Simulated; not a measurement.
**Au7 slab, Au28 slab: relaxing the atoms and single point**

Computed with an electronic-structure code (DFT PBE, scalar-relativistic, plane waves, PAW, unless a step's input says otherwise).

## 1. Starting point

It takes space group P-3m1 (No. 164, trigonal). Conventional cell: a = 2.884 Å, b = 2.884 Å, c = 29.127 Å, α = 90.00°, β = 90.00°, γ = 120.00°. Around Au (site symmetry 3m) lie 9 Au at 2.88 Å. Around Au (site symmetry 3m) lie 12 Au at 2.88 Å. Au (site symmetry -3m) is surrounded by 12 Au at 2.88 Å.

Structure file:

```cif
data_structure
_symmetry_space_group_name_H-M 'P-3m1'
_symmetry_Int_Tables_number 164
_cell_length_a 2.8836
_cell_length_b 2.8836
_cell_length_c 29.1266
_cell_angle_alpha 90.000
_cell_angle_beta 90.000
_cell_angle_gamma 120.000
_cell_volume 209.74
loop_
_atom_site_label
_atom_site_type_symbol
_atom_site_symmetry_multiplicity
_atom_site_Wyckoff_symbol
_atom_site_fract_x
_atom_site_fract_y
_atom_site_fract_z
_atom_site_occupancy
Au1 Au 2 c 0.00000 0.00000 0.25750 1
Au2 Au 2 d 0.66667 0.33333 0.33833 1
Au3 Au 2 d 0.33333 0.66667 0.41917 1
Au4 Au 1 b 0.00000 0.00000 0.50000 1
```

## 2. Relaxing the atoms: Au7 slab, no spin

The input, input.yaml:

```yaml
crystal:
  lattice:
    - [2.8835814537, 0.0, 0.0]
    - [1.4417907268, 2.4972547928, 0.0]
    - [0.0, 0.0, 29.1266063865]
  atoms:
    - { symbol: Au, position: [0.0, 0.0, 0.2574965274] }
    - { symbol: Au, position: [0.3333333333, 0.3333333333, 0.3383310183] }
    - { symbol: Au, position: [0.6666666667, 0.6666666667, 0.4191655091] }
    - { symbol: Au, position: [0.0, 0.0, 0.5] }
    - { symbol: Au, position: [0.3333333333, 0.3333333333, 0.5808344909] }
    - { symbol: Au, position: [0.6666666667, 0.6666666667, 0.6616689817] }
    - { symbol: Au, position: [0.0, 0.0, 0.7425034726] }
scf:
  occupations: { method: gaussian, width: 0.1 }
output:
  forces: true
  stress: false
  efg: {}
  write_density: true
  write_potential: true
  elf: true
  volumetric_format: npy
hamiltonian:
  xc: pbe
efield:
  axis: 3
  dipole_correction: true
kpoints:
  mp_grid: { grid: [16, 16, 1] }
relax:
  f_tol: 0.01
```

Launch:

```sh
dft run input.yaml --threads 8 --pin off --max-ram 24576MiB --backend cpu --events-out ev --progress --plain --runs-dir out
```

What time and memory should one allow on 8 threads of Intel Xeon Platinum 8259CL at 2.50GHz (Skylake/Cascade Lake), shared host?

About 32 s, with a peak of 1.3 GiB.
